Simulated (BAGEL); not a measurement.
# HF/3-21G (density fitting with cc-pvqz-jkfit) run of C2H6Cl2Si (dichlorodimethylsilane)

Aim: the vertical ionisation energy of C2H6Cl2Si (dichlorodimethylsilane) at HF/3-21G (density fitting with cc-pvqz-jkfit), from 2 runs. 

The calculation is run with BAGEL 1.2.2.

1 further run of the same task is left out (set aside as unsound or not needed).

## Step 1: The molecule

C2H6Cl2Si has 11 atoms, charge 0, and is taken as a singlet. As SMILES, `C[Si](C)(Cl)Cl`. Geometry: relaxed at PBE0-D4/def2-TZVP.

Bond lengths: C1–Si2 1.851 Å, Si2–C3 1.851 Å, Si2–Cl4 2.058 Å, Si2–Cl5 2.058 Å, C1–H6 1.093 Å, C1–H7 1.091 Å, C1–H8 1.093 Å, C3–H9 1.093 Å, C3–H10 1.091 Å, C3–H11 1.093 Å. Some angles: C1–Si2–C3 114.5°, C1–Si2–Cl4 108.6°, C1–Si2–Cl5 108.6°, C3–Si2–Cl4 108.6°, C3–Si2–Cl5 108.6°, Cl4–Si2–Cl5 107.7°, Si2–C1–H6 110.3°, Si2–C1–H7 110.5°, Si2–C1–H8 110.3°, Si2–C3–H9 110.3°.

## Step 2: The energy at HF/3-21G (density fitting with cc-pvqz-jkfit)

input.json

```json
{ "bagel": [

{
  "title": "molecule",
  "basis": "3-21g",
  "df_basis": "cc-pvqz-jkfit",
  "angstrom": "true",
  "geometry": [
    { "atom": "C", "xyz": [      -1.474780,       0.260330,       0.569630 ] },
    { "atom": "Si", "xyz": [       0.049440,       0.400780,      -0.470390 ] },
    { "atom": "C", "xyz": [       1.413930,      -0.753620,       0.009340 ] },
    { "atom": "Cl", "xyz": [      -0.457830,       0.039560,      -2.432040 ] },
    { "atom": "Cl", "xyz": [       0.750400,       2.332220,      -0.351670 ] },
    { "atom": "H", "xyz": [      -1.240880,       0.476080,       1.614990 ] },
    { "atom": "H", "xyz": [      -2.234960,       0.966850,       0.231850 ] },
    { "atom": "H", "xyz": [      -1.886320,      -0.749770,       0.503510 ] },
    { "atom": "H", "xyz": [       1.724400,      -0.565080,       1.039920 ] },
    { "atom": "H", "xyz": [       2.278000,      -0.616910,      -0.643230 ] },
    { "atom": "H", "xyz": [       1.078600,      -1.790430,      -0.071900 ] }
  ]
},

{
  "title": "hf"
},

{
  "title": "print",
  "file": "orbitals.molden",
  "orbitals": "true"
}

]}
```

Started as:

```
$ BAGEL_NUM_THREADS=1 BAGEL input.json > input.out
```

The log of the run:

```text
* using 1 threads per process

  ===============================================================
  ===============================================================

  *** Geometry ***

  { "atom" : "C", "xyz" : [     -2.786930,      0.491952,      1.076445 ] },
  { "atom" : "Si", "xyz" : [      0.093428,      0.757364,     -0.888908 ] },
  { "atom" : "C", "xyz" : [      2.671940,     -1.424135,      0.017650 ] },
  { "atom" : "Cl", "xyz" : [     -0.865173,      0.074758,     -4.595890 ] },
  { "atom" : "Cl", "xyz" : [      1.418050,      4.407257,     -0.664560 ] },
  { "atom" : "H", "xyz" : [     -2.344923,      0.899661,      3.051889 ] },
  { "atom" : "H", "xyz" : [     -4.223462,      1.827082,      0.438133 ] },
  { "atom" : "H", "xyz" : [     -3.564628,     -1.416860,      0.951496 ] },
  { "atom" : "H", "xyz" : [      3.258644,     -1.067846,      1.965164 ] },
  { "atom" : "H", "xyz" : [      4.304796,     -1.165791,     -1.215529 ] },
  { "atom" : "H", "xyz" : [      2.038259,     -3.383422,     -0.135871 ] },

  Number of auxiliary basis functions:      962

  Since a DF basis is specified, we compute 2- and 3-index integrals:
    o Being stored without compression. Storage requirement is 0.037 GB

  Number of basis functions:       69
  Number of electrons      :       66

    * METHOD: MOLECULE                             1.37

  *** RHF ***

  === Nuclear Repulsion ===
   364.6542020153

      * DIIS with orbital gradients will be used.

  === RHF iteration (3-21g) ===
      0      -1280.81662478          0.01284685           0.24
      1      -1280.90458485          0.00373717           0.26
      2      -1280.91284408          0.00079797           0.23
      3      -1280.91328843          0.00007496           0.22
      4      -1280.91329485          0.00002367           0.22
      5      -1280.91329558          0.00000449           0.22
      6      -1280.91329560          0.00000097           0.30
      7      -1280.91329560          0.00000021           0.25
      8      -1280.91329560          0.00000005           0.22
      9      -1280.91329560          0.00000002           0.23
     10      -1280.91329560          0.00000000           0.22
    * SCF iteration converged.

    * Permanent dipole moment:
           (    0.123637,     1.002326,    -1.176401) a.u.

    * METHOD: HF                                   3.02

    * METHOD: PRINT                                0.01

  ===============================================================
```

Wall time 4.8 s (1 thread of Intel Xeon Platinum 8259CL at 2.50GHz (Skylake/Cascade Lake), shared host); peak memory 0.19 GiB.

## Step 3: The doublet cation

input.json

```json
{ "bagel" : [

{
  "title" : "molecule",
  "basis" : "3-21g",
  "df_basis" : "cc-pvqz-jkfit",
  "angstrom" : true,
  "geometry" : [
    { "atom" : "C", "xyz" : [   -1.474780,    0.260330,    0.569630 ] },
    { "atom" : "Si", "xyz" : [    0.049440,    0.400780,   -0.470390 ] },
    { "atom" : "C", "xyz" : [    1.413930,   -0.753620,    0.009340 ] },
    { "atom" : "Cl", "xyz" : [   -0.457830,    0.039560,   -2.432040 ] },
    { "atom" : "Cl", "xyz" : [    0.750400,    2.332220,   -0.351670 ] },
    { "atom" : "H", "xyz" : [   -1.240880,    0.476080,    1.614990 ] },
    { "atom" : "H", "xyz" : [   -2.234960,    0.966850,    0.231850 ] },
    { "atom" : "H", "xyz" : [   -1.886320,   -0.749770,    0.503510 ] },
    { "atom" : "H", "xyz" : [    1.724400,   -0.565080,    1.039920 ] },
    { "atom" : "H", "xyz" : [    2.278000,   -0.616910,   -0.643230 ] },
    { "atom" : "H", "xyz" : [    1.078600,   -1.790430,   -0.071900 ] }
  ]
},
{ "title" : "uhf", "charge" : 1, "nopen" : 1 },
{ "title" : "print", "file" : "orbitals.molden", "orbitals" : true }

]}
```

Started as:

```
$ BAGEL_NUM_THREADS=1 BAGEL input.json > input.out
```

The log of the run:

```text
* using 1 threads per process

  ===============================================================
  ===============================================================

  *** Geometry ***

  { "atom" : "C", "xyz" : [     -2.786930,      0.491952,      1.076445 ] },
  { "atom" : "Si", "xyz" : [      0.093428,      0.757364,     -0.888908 ] },
  { "atom" : "C", "xyz" : [      2.671940,     -1.424135,      0.017650 ] },
  { "atom" : "Cl", "xyz" : [     -0.865173,      0.074758,     -4.595890 ] },
  { "atom" : "Cl", "xyz" : [      1.418050,      4.407257,     -0.664560 ] },
  { "atom" : "H", "xyz" : [     -2.344923,      0.899661,      3.051889 ] },
  { "atom" : "H", "xyz" : [     -4.223462,      1.827082,      0.438133 ] },
  { "atom" : "H", "xyz" : [     -3.564628,     -1.416860,      0.951496 ] },
  { "atom" : "H", "xyz" : [      3.258644,     -1.067846,      1.965164 ] },
  { "atom" : "H", "xyz" : [      4.304796,     -1.165791,     -1.215529 ] },
  { "atom" : "H", "xyz" : [      2.038259,     -3.383422,     -0.135871 ] },

  Number of auxiliary basis functions:      962

  Since a DF basis is specified, we compute 2- and 3-index integrals:
    o Being stored without compression. Storage requirement is 0.037 GB

  Number of basis functions:       69
  Number of electrons      :       66

    * METHOD: MOLECULE                             1.45

  *** Open-shell HF ***

  === Nuclear Repulsion ===
   364.6542020153

      * DIIS with orbital gradients will be used.

  === UHF iteration (3-21g) ===
      0      -1280.37523368          0.02232695           0.48
      1      -1280.47816949          0.00955530           0.45
      2      -1280.49185634          0.00442701           0.44
      3      -1280.49607889          0.00073759           0.45
      4      -1280.49630334          0.00019836           0.44
      5      -1280.49635774          0.00006881           0.45
      6      -1280.49638026          0.00003552           0.44
      7      -1280.49638558          0.00002077           0.46
      8      -1280.49638698          0.00001260           0.44
      9      -1280.49638734          0.00000805           0.45
     10      -1280.49638763          0.00000420           0.45
     11      -1280.49638769          0.00000192           0.45
     12      -1280.49638774          0.00000111           0.44
     13      -1280.49638775          0.00000039           0.47
     14      -1280.49638775          0.00000013           0.44
     15      -1280.49638775          0.00000006           0.44
     16      -1280.49638775          0.00000004           0.46
     17      -1280.49638775          0.00000003           0.47
     18      -1280.49638775          0.00000003           0.46
     19      -1280.49638775          0.00000002           0.45
     20      -1280.49638775          0.00000002           0.45
     21      -1280.49638775          0.00000002           0.46
     22      -1280.49638775          0.00000002           0.54
     23      -1280.49638775          0.00000001           0.45
     24      -1280.49638775          0.00000001           0.45
    * SCF iteration converged.

    * S^2 (UHF) is 0.7782

    * Permanent dipole moment:
           (    0.194169,     1.574161,    -1.847980) a.u.

    * METHOD: UHF                                 11.78

    * METHOD: PRINT                                0.01

  ===============================================================
```

Run time: 14 s. Hardware: 1 thread of Intel Xeon Platinum 8259CL at 2.50GHz (Skylake/Cascade Lake), shared host; peak memory 0.2 GiB.

## Step 4: What came out

At HF/3-21G (density fitting with cc-pvqz-jkfit):

```
                                          quantity           value
                   singlet C2H6Cl2Si: total energy  -1280.91330 Eh
                  singlet C2H6Cl2Si: dipole moment          3.94 D
                    singlet C2H6Cl2Si: HOMO energy       -12.07 eV
                    singlet C2H6Cl2Si: LUMO energy         4.46 eV
                  singlet C2H6Cl2Si: HOMO–LUMO gap        16.53 eV
                      doublet cation: total energy  -1280.49639 Eh
                              doublet cation: ⟨S²⟩           0.778
vertical ionisation energy (to the doublet cation)       11.345 eV
```

In words: Removing an electron at fixed nuclei costs 11.34 eV (1095 kJ/mol). −ε(HOMO) before ionisation, 12.07 eV, is 0.72 eV above this ionisation energy.
